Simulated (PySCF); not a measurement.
# C3H8O2Si: electronic excitations at several levels of theory, part 2 of 2

PySCF 2.14.0. Atoms count from 0.

### 9 Excited states and response: wB97X-D/def2-SVPD

The job: settings as JSON, then the geometry in Å.

```
{"job": {"kind": "uv", "xc": "wB97X-D", "basis": "def2-SVPD", "ip": true}, "charge": 0, "multiplicity": 1}
C     -1.998954     0.893904     0.721877
Si    -1.308673    -0.782953     0.298894
O      0.415612    -0.772330     0.290918
C      1.038721    -0.024661    -0.626269
C      2.531393    -0.122972    -0.538434
O      0.432387     0.645652    -1.425743
H     -1.740484     1.616067    -0.065428
H     -1.595887     1.251791     1.681513
H     -3.095717     0.840576     0.809465
H     -1.792585    -1.299038    -1.011265
H     -1.602879    -1.778142     1.367122
H      2.839812    -1.170761    -0.667308
H      2.863259     0.188557     0.462803
H      2.994699     0.506723    -1.305686
```

Level: TDDFT wB97X-D/def2-SVPD, vertical, gas phase, core orbitals frozen in the response.

Standard output:

```text
coarse grid: 12016 points
cycle   1  E = -558.5089493551  dE =  7.078e-01  |g| = 9.503e-01  |ddm| = 4.710e+00
cycle   2  E = -558.4120638464  dE =  9.689e-02  |g| = 1.254e+00  |ddm| = 2.721e+00
cycle   3  E = -558.6861323393  dE = -2.741e-01  |g| = 1.309e-01  |ddm| = 1.720e+00
cycle   4  E = -558.6888287619  dE = -2.696e-03  |g| = 6.552e-02  |ddm| = 1.767e-01
cycle   5  E = -558.6895982020  dE = -7.694e-04  |g| = 1.288e-02  |ddm| = 9.242e-02
cycle   6  E = -558.6896387241  dE = -4.052e-05  |g| = 3.299e-03  |ddm| = 2.924e-02
cycle   7  E = -558.6896422497  dE = -3.526e-06  |g| = 7.811e-04  |ddm| = 1.042e-02
final grid: 110944 points
cycle   8  E = -558.7773384953  dE = -8.898e-05  |g| = 4.688e-03  |ddm| = 1.232e-01
cycle   9  E = -558.7773416353  dE = -3.140e-06  |g| = 3.557e-03  |ddm| = 2.004e-02
cycle  10  E = -558.7773443012  dE = -2.666e-06  |g| = 7.366e-04  |ddm| = 5.265e-03
cycle  11  E = -558.7773443917  dE = -9.042e-08  |g| = 4.609e-04  |ddm| = 1.737e-03
cycle  12  E = -558.7773444378  dE = -4.608e-08  |g| = 1.028e-04  |ddm| = 6.301e-04
cycle  13  E = -558.7773444403  dE = -2.534e-09  |g| = 4.474e-05  |ddm| = 1.825e-04
cycle  14  E = -558.7773444409  dE = -6.205e-10  |g| = 1.091e-05  |ddm| = 6.849e-05
converged SCF energy = -558.7773444409

Static polarisability (au): isotropic 68.779, principal 60.682 67.536 78.119

Singlet excitations
state   eV       nm        f      main configurations
  1   5.8809    210.8   0.00064   H->L 0.85, H->L+2 0.10
  2   7.9858    155.3   0.00461   H->L+1 0.49, H-1->L 0.35
  3   8.1521    152.1   0.12450   H-1->L 0.48, H->L+1 0.36
  4   8.2296    150.7   0.00983   H-2->L 0.44, H-4->L 0.36
  5   8.4257    147.2   0.01176   H-1->L+1 0.37, H-1->L+2 0.33, H-1->L+4 0.10
  6   8.5869    144.4   0.00515   H-2->L+2 0.42, H-2->L+1 0.24, H-2->L+4 0.09
  7   8.7503    141.7   0.01635   H->L+2 0.53, H->L 0.08
  8   8.9764    138.1   0.05753   H-1->L+2 0.30, H-1->L+1 0.26, H-3->L 0.09
  9   9.0755    136.6   0.03983   H-2->L 0.29, H-2->L+1 0.20, H-4->L 0.17
 10   9.2439    134.1   0.04338   H-3->L 0.27, H->L+4 0.21, H-1->L+2 0.11

Triplet excitations (Tamm-Dancoff, eV): 5.4072 6.3091 7.8911 7.9225
Vertical ionisation energy (delta-SCF) = 10.4715 eV
```

Wall time 2.5 min (1 thread of Arm Neoverse V1, shared host); peak memory 0.9 GiB.

In short: HOMO -10.10 eV, LUMO 1.79 eV; lowest singlet 5.88 eV.

### 10 Ultraviolet spectrum: LC-wPBE/def2-SVPD

Same as in step 9 but for these lines:

```diff
@@ -1,2 +1,2 @@
-{"job": {"kind": "uv", "xc": "wB97X-D", "basis": "def2-SVPD", "ip": true}, "charge": 0, "multiplicity": 1}
+{"job": {"kind": "uv", "xc": "LC-wPBE", "basis": "def2-SVPD", "ip": true}, "charge": 0, "multiplicity": 1}
 C     -1.998954     0.893904     0.721877
```

Level: TDDFT LC-wPBE/def2-SVPD, vertical, gas phase, core orbitals frozen in the response.

Standard output:

```text
coarse grid: 12016 points
cycle   1  E = -558.3249498326  dE =  7.736e-01  |g| = 9.604e-01  |ddm| = 4.684e+00
cycle   2  E = -558.2768212593  dE =  4.813e-02  |g| = 1.171e+00  |ddm| = 2.560e+00
cycle   3  E = -558.5103654026  dE = -2.335e-01  |g| = 1.086e-01  |ddm| = 1.603e+00
cycle   4  E = -558.5121123482  dE = -1.747e-03  |g| = 6.695e-02  |ddm| = 1.736e-01
cycle   5  E = -558.5129489059  dE = -8.366e-04  |g| = 1.066e-02  |ddm| = 9.346e-02
cycle   6  E = -558.5129843689  dE = -3.546e-05  |g| = 3.223e-03  |ddm| = 3.098e-02
cycle   7  E = -558.5129883019  dE = -3.933e-06  |g| = 9.694e-04  |ddm| = 1.025e-02
final grid: 110944 points
cycle   8  E = -558.6192765800  dE = -2.588e-05  |g| = 4.625e-03  |ddm| = 5.874e-02
cycle   9  E = -558.6192774189  dE = -8.389e-07  |g| = 4.317e-03  |ddm| = 1.175e-02
cycle  10  E = -558.6192812298  dE = -3.811e-06  |g| = 5.704e-04  |ddm| = 4.796e-03
cycle  11  E = -558.6192810680  dE =  1.618e-07  |g| = 2.276e-04  |ddm| = 1.133e-03
cycle  12  E = -558.6192810807  dE = -1.261e-08  |g| = 9.702e-05  |ddm| = 5.642e-04
cycle  13  E = -558.6192810829  dE = -2.229e-09  |g| = 2.921e-05  |ddm| = 1.348e-04
cycle  14  E = -558.6192810832  dE = -3.406e-10  |g| = 5.700e-06  |ddm| = 7.956e-05
converged SCF energy = -558.6192810832

Static polarisability (au): isotropic 67.390, principal 59.536 66.410 76.224

Singlet excitations
state   eV       nm        f      main configurations
  1   5.8736    211.1   0.00061   H->L 0.28, H->L+2 0.28, H->L+1 0.28
  2   8.2772    149.8   0.04269   H-1->L 0.28, H-1->L+1 0.23, H-1->L+2 0.09
  3   8.4516    146.7   0.00037   H-4->L 0.16, H-4->L+1 0.16, H-4->L+2 0.15
  4   8.5186    145.5   0.10453   H->L+1 0.43, H->L 0.21
  5   8.7365    141.9   0.01207   H-1->L+2 0.28, H-1->L+1 0.21, H-1->L+4 0.17
  6   8.8265    140.5   0.01443   H-2->L+2 0.26, H-2->L+1 0.26, H-2->L+4 0.19
  7   9.3429    132.7   0.07900   H-1->L 0.39
  8   9.4698    130.9   0.01246   H-2->L 0.15, H->L+3 0.15, H->L+2 0.14
  9   9.5144    130.3   0.06251   H-2->L 0.35, H-2->L+4 0.09
 10   9.6926    127.9   0.06083   H-2->L+3 0.20, H-2->L+2 0.18, H-1->L+3 0.10

Triplet excitations (Tamm-Dancoff, eV): 5.3351 6.2347 8.0088 8.0874
Vertical ionisation energy (delta-SCF) = 10.6289 eV
```

It took 3.5 min on 1 thread of Arm Neoverse V1, shared host; peak memory 0.91 GiB.

Key values: HOMO -10.98 eV, LUMO 2.17 eV; lowest singlet 5.87 eV.

### 11 Excited states and response: PBE0/6-31G*

Same as in step 10 but for these lines:

```diff
@@ -1,2 +1,2 @@
-{"job": {"kind": "uv", "xc": "LC-wPBE", "basis": "def2-SVPD", "ip": true}, "charge": 0, "multiplicity": 1}
+{"job": {"kind": "uv", "xc": "PBE0", "basis": "6-31G*"}, "charge": 0, "multiplicity": 1}
 C     -1.998954     0.893904     0.721877
```

Method: TDDFT PBE0/6-31G*, vertical, gas phase, core orbitals frozen in the response.

Standard output:

```text
coarse grid: 12016 points
cycle   1  E = -558.5730961471  dE =  6.590e-01  |g| = 9.375e-01  |ddm| = 3.322e+00
cycle   2  E = -558.2828988699  dE =  2.902e-01  |g| = 1.550e+00  |ddm| = 1.847e+00
cycle   3  E = -558.7335511594  dE = -4.507e-01  |g| = 2.693e-01  |ddm| = 1.290e+00
cycle   4  E = -558.7475874428  dE = -1.404e-02  |g| = 7.167e-02  |ddm| = 2.441e-01
cycle   5  E = -558.7483880440  dE = -8.006e-04  |g| = 2.596e-02  |ddm| = 6.037e-02
cycle   6  E = -558.7485420330  dE = -1.540e-04  |g| = 3.373e-03  |ddm| = 2.182e-02
cycle   7  E = -558.7485445683  dE = -2.535e-06  |g| = 9.529e-04  |ddm| = 3.574e-03
final grid: 110944 points
cycle   8  E = -558.6876935443  dE = -4.227e-06  |g| = 1.146e-02  |ddm| = 1.762e-02
cycle   9  E = -558.6876560615  dE =  3.748e-05  |g| = 1.806e-02  |ddm| = 2.090e-02
cycle  10  E = -558.6877203355  dE = -6.427e-05  |g| = 2.258e-03  |ddm| = 1.302e-02
cycle  11  E = -558.6877213671  dE = -1.032e-06  |g| = 3.339e-04  |ddm| = 1.745e-03
cycle  12  E = -558.6877213880  dE = -2.091e-08  |g| = 7.857e-05  |ddm| = 2.872e-04
cycle  13  E = -558.6877213893  dE = -1.300e-09  |g| = 1.652e-05  |ddm| = 7.938e-05
cycle  14  E = -558.6877213894  dE = -7.481e-11  |g| = 4.689e-06  |ddm| = 1.847e-05
converged SCF energy = -558.6877213894

Static polarisability (au): isotropic 56.522, principal 48.700 55.451 65.413

Singlet excitations
state   eV       nm        f      main configurations
  1   5.8142    213.2   0.00079   H->L 0.97
  2   7.6038    163.1   0.00849   H->L+1 0.77, H-1->L 0.20
  3   7.9760    155.4   0.07162   H-1->L 0.60, H->L+1 0.14, H-2->L 0.10
  4   8.0920    153.2   0.01169   H-2->L 0.56, H-4->L 0.18, H-1->L+1 0.18
  5   8.2651    150.0   0.02487   H-1->L+1 0.71, H-1->L 0.10
  6   8.6502    143.3   0.01985   H-2->L+1 0.78, H-4->L 0.11
  7   8.8252    140.5   0.02332   H->L+2 0.44, H-3->L 0.19, H-4->L 0.15
  8   8.8453    140.2   0.03209   H-4->L 0.45, H->L+2 0.27, H-2->L 0.13
  9   9.0954    136.3   0.06126   H-3->L 0.51, H->L+2 0.21, H-3->L+1 0.13
 10   9.2887    133.5   0.02928   H-3->L+1 0.81, H-3->L 0.08

Triplet excitations (Tamm-Dancoff, eV): 5.2543 6.1088 7.4822 7.7118
```

It took 11 s on 1 thread of Arm Neoverse V1, shared host; peak memory 0.59 GiB.

In short: HOMO -7.77 eV, LUMO 0.39 eV; lowest singlet 5.81 eV.

### 12 Excited states and response: PBE0/def2-SVP

Same as in step 11 but for these lines:

```diff
@@ -1,2 +1,2 @@
-{"job": {"kind": "uv", "xc": "PBE0", "basis": "6-31G*"}, "charge": 0, "multiplicity": 1}
+{"job": {"kind": "uv", "xc": "PBE0", "basis": "def2-SVP"}, "charge": 0, "multiplicity": 1}
 C     -1.998954     0.893904     0.721877
```

Level: TDDFT PBE0/def2-SVP, vertical, gas phase, core orbitals frozen in the response.

Standard output:

```text
coarse grid: 12016 points
cycle   1  E = -558.1660587713  dE =  6.192e-01  |g| = 9.301e-01  |ddm| = 3.663e+00
cycle   2  E = -557.8683578630  dE =  2.977e-01  |g| = 1.558e+00  |ddm| = 2.183e+00
cycle   3  E = -558.3232941090  dE = -4.549e-01  |g| = 2.672e-01  |ddm| = 1.535e+00
cycle   4  E = -558.3369674697  dE = -1.367e-02  |g| = 7.309e-02  |ddm| = 2.635e-01
cycle   5  E = -558.3378153926  dE = -8.479e-04  |g| = 2.496e-02  |ddm| = 6.494e-02
cycle   6  E = -558.3379587247  dE = -1.433e-04  |g| = 3.500e-03  |ddm| = 2.252e-02
cycle   7  E = -558.3379614528  dE = -2.728e-06  |g| = 9.452e-04  |ddm| = 4.084e-03
final grid: 110944 points
cycle   8  E = -558.4227527854  dE = -6.044e-06  |g| = 1.205e-02  |ddm| = 2.210e-02
cycle   9  E = -558.4227105967  dE =  4.219e-05  |g| = 1.909e-02  |ddm| = 2.401e-02
cycle  10  E = -558.4227815453  dE = -7.095e-05  |g| = 2.264e-03  |ddm| = 1.530e-02
cycle  11  E = -558.4227825739  dE = -1.029e-06  |g| = 3.313e-04  |ddm| = 1.903e-03
cycle  12  E = -558.4227825945  dE = -2.054e-08  |g| = 7.909e-05  |ddm| = 3.125e-04
cycle  13  E = -558.4227825959  dE = -1.387e-09  |g| = 1.594e-05  |ddm| = 8.452e-05
cycle  14  E = -558.4227825959  dE = -6.276e-11  |g| = 4.174e-06  |ddm| = 1.927e-05
converged SCF energy = -558.4227825959

Static polarisability (au): isotropic 59.128, principal 51.683 57.920 67.781

Singlet excitations
state   eV       nm        f      main configurations
  1   5.8296    212.7   0.00091   H->L 0.97
  2   7.7839    159.3   0.00360   H-1->L 0.51, H->L+1 0.45
  3   8.0037    154.9   0.01621   H-2->L 0.60, H-4->L 0.17, H->L+1 0.11
  4   8.1121    152.8   0.10239   H->L+1 0.38, H-1->L 0.32, H-2->L 0.15
  5   8.4442    146.8   0.01038   H-1->L+1 0.92
  6   8.6919    142.6   0.02398   H-4->L 0.47, H-2->L 0.14, H-2->L+1 0.13
  7   8.7459    141.8   0.04386   H->L+2 0.76, H-4->L 0.15
  8   8.8298    140.4   0.00784   H-2->L+1 0.77, H-4->L 0.11
  9   8.9813    138.0   0.04108   H-3->L 0.54, H->L+3 0.28
 10   9.3535    132.6   0.02550   H->L+3 0.63, H-3->L 0.15, H-1->L+2 0.09

Triplet excitations (Tamm-Dancoff, eV): 5.2615 6.1183 7.6725 7.7426
```

It took 14 s on 1 thread of Arm Neoverse V1, shared host; peak memory 0.65 GiB.

This run: HOMO -7.95 eV, LUMO 0.23 eV; lowest singlet 5.83 eV.

### 13 Comparing the runs: electronic excitations

Excitations and ground-state properties, with basis size and wall time:

| run | lowest singlet (eV) | brightest (eV) | f | gap (eV) | α (Å³) | μ (D) | functions | time |
| --- | --- | --- | --- | --- | --- | --- | --- | --- |
| LDA/def2-SVPD | 5.47 | 6.63 | 0.054 | 5.25 | 10.97 | 1.50 | 194 | 2.2 min |
| PBE/def2-SVPD | 5.49 | 6.68 | 0.038 | 5.31 | 10.79 | 1.47 | 194 | 91 s |
| B3LYP/def2-SVPD | 5.75 | 7.51 | 0.062 | 7.56 | 10.37 | 1.51 | 194 | 2.8 min |
| PBE0/def2-SVPD | 5.82 | 7.73 | 0.093 | 8.11 | 10.28 | 1.52 | 194 | 2.5 min |
| BHandHLYP/def2-SVPD | 6.11 | 8.48 | 0.113 | 10.79 | 9.89 | 1.58 | 194 | 2.4 min |
| CAM-B3LYP/def2-SVPD | 5.85 | 8.05 | 0.102 | 10.69 | 10.20 | 1.54 | 194 | 2.6 min |
| wB97X-D/def2-SVPD | 5.88 | 8.15 | 0.124 | 11.89 | 10.19 | 1.53 | 194 | 2.5 min |
| LC-wPBE/def2-SVPD | 5.87 | 8.52 | 0.105 | 13.14 | 9.99 | 1.53 | 194 | 3.5 min |
| PBE0/6-31G* | 5.81 | 7.98 | 0.072 | 8.16 | 8.38 | 1.39 | 104 | 11 s |
| PBE0/def2-SVP | 5.83 | 8.11 | 0.102 | 8.18 | 8.76 | 1.40 | 128 | 14 s |

### 14 Results

This closing draws on all 2 parts.

```
                                quantity                                             value
                             point group                                                C1
    rotational constants (main isotopes)                              5.91, 1.76, 1.56 GHz
          lowest singlet (LDA/def2-SVPD)                       5.47 eV (227 nm), f = 0.001
brightest single state of those computed                       state 5, 6.63 eV, f = 0.054
                          lowest triplet                                           5.05 eV
       vertical ionisation energy (ΔSCF)                                          10.42 eV
       vertical electron affinity (ΔSCF)  -1.69 eV (unbound: the value hangs on the basis)
             range of the lowest singlet                                   5.47 to 6.11 eV
```

**Reading.** Single values in the summary come from the first run of each kind that ended normally (LDA/def2-SVPD), which need not be the best level. The optimisation took 6 steps and gained 0.206 eV; among the close pairs (by a distance rule), Si1–O2 changed most, from 1.655 to 1.724 Å. The lowest singlet, at 5.47 eV, is HOMO→LUMO 1.00 and is dark; of the 10 states computed, the strongest absorption comes from state 5 at 6.63 eV. The lowest triplet lies 0.42 eV below the lowest singlet (triplets in Tamm-Dancoff, singlets in full TDDFT). The orbital energy would give 6.67 eV for ionisation, ΔSCF gives 10.42 eV. The lowest singlet runs from 5.47 eV (LDA/def2-SVPD) to 6.11 eV (BHandHLYP/def2-SVPD), while the orbital gap spans 5.25 to 13.14 eV. The lowest state need not be the same one in every run. The runs solved for a few states only, so the brightest column depends on that window.
